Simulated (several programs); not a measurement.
**What each method gives for AgF (NiAs type)**

AgF built on the NiAs prototype, relaxed with r2SCAN in the unnamed code, was computed with several methods. It is hexagonal, P6_3/mmc (No. 194); conventional cell a = 3.161 Å, c = 6.632 Å, 14.35 Å³ an atom. Around Ag lie 6 F at 2.47 Å; around F lie 6 Ag at 2.47 Å. The calculation is spin-unpolarised, and the structure need not be a phase that has been made.

```yaml
crystal:
  lattice:
    - [3.16134, 0.00000, 0.00000]
    - [-1.58067, 2.73780, 0.00000]
    - [0.00000, 0.00000, 6.63204]
  atoms:
    - { symbol: Ag, position: [0.00000, 0.00000, 0.00000] }
    - { symbol: Ag, position: [0.00000, 0.00000, 0.50000] }
    - { symbol: F, position: [0.33333, 0.66667, 0.25000] }
    - { symbol: F, position: [0.66667, 0.33333, 0.75000] }
```

Gaps and times are for a single point on this cell; volume and bulk modulus come from each method's own relaxation or energy curve at fixed shape, which is too stiff where a cell has free coordinates or axes. Times are rough, from shared hosts (Arm Neoverse V1; Intel Xeon Processor @ 2.50GHz), and each method has its own mesh and cell size. A double dagger marks a value from a curve with shape and coordinates held. A star marks a curve whose lowest point is an end point. GFN1-xTB (tblite), GFN2-xTB (tblite) treat a cluster of cells at its zone centre, which samples few k points: where these miss a band edge, the gap comes out too large for that reason alone. Gaps from k meshes are read at a limited set of points (mesh, symmetry points, PBE's band edges), so each method's own least gap may be somewhat smaller. xTB and the PM methods were fitted mostly to molecules, and can miss a solid's gap by electronvolts. Minimal bases can be far off for gaps. Times of the plane-wave ladder aren't listed, since it ran on unlike processors and cards. d marks a direct gap, i an indirect one (no mark: not told apart), a dash a value that wasn't computed or didn't pass its checks.

```csv
method,kind,gap (eV),own volume (Å³/atom),bulk modulus (GPa),atoms computed,processor time
PBEsol,semilocal,–,13.72,–,4,–
light PBE (260 eV and a coarse mesh),light plane-wave,overlap 0.33,–,–,4,1.5 s
PBE,semilocal,overlap 0.45,–,–,4,–
GFN1-xTB (tblite),tight binding,1.24,14.79‡,94‡,cluster,–
LDA,semilocal,overlap 0.45,12.83,–,4,–
r2SCAN,semilocal,0.01,14.35,82‡,4,–
GFN2-xTB (tblite),tight binding,0.34,15.93*‡,57*‡,cluster,–
PBE/SZV (CP2K),small basis,overlap 0.39,15.89*‡,66*‡,4,–
PBE/DZVP (CP2K),small basis,overlap 0.43,15.29‡,64‡,4,–
PBE/single zeta (GPAW),small basis,overlap 0.38,–,–,4,–
PBE+SOC,semilocal,overlap 0.47,–,–,4,–
HSE06,hybrid,1.29 i,15.66,–,4,–
PBE0,hybrid,2.02 i,–,–,4,–
HSE06+SOC,hybrid,1.24 i,–,–,4,–
```

Against HSE06 (1.29 eV) and with closed or daggered gaps left aside, the nearest gap at the points sampled is that of GFN1-xTB (tblite) (-0.05 eV) and the farthest that of r2SCAN (-1.28 eV). HSE06 is only a yardstick of convenience, and nearness to it can be luck.

Volumes against r2SCAN's: PBEsol -4.4 %, LDA -10.6 %, HSE06 +9.1 %.

Runs without a result: PM7 (MOPAC) (single point, out of time).


With PBE and r2SCAN the bands overlap or touch, or nearly. Semilocal functionals can close a real gap, so this doesn't show a metal; small gaps of other methods may in turn close between the points read or with spin-orbit coupling, and the solid may be a semimetal.

Only the rows marked +SOC include spin-orbit coupling.
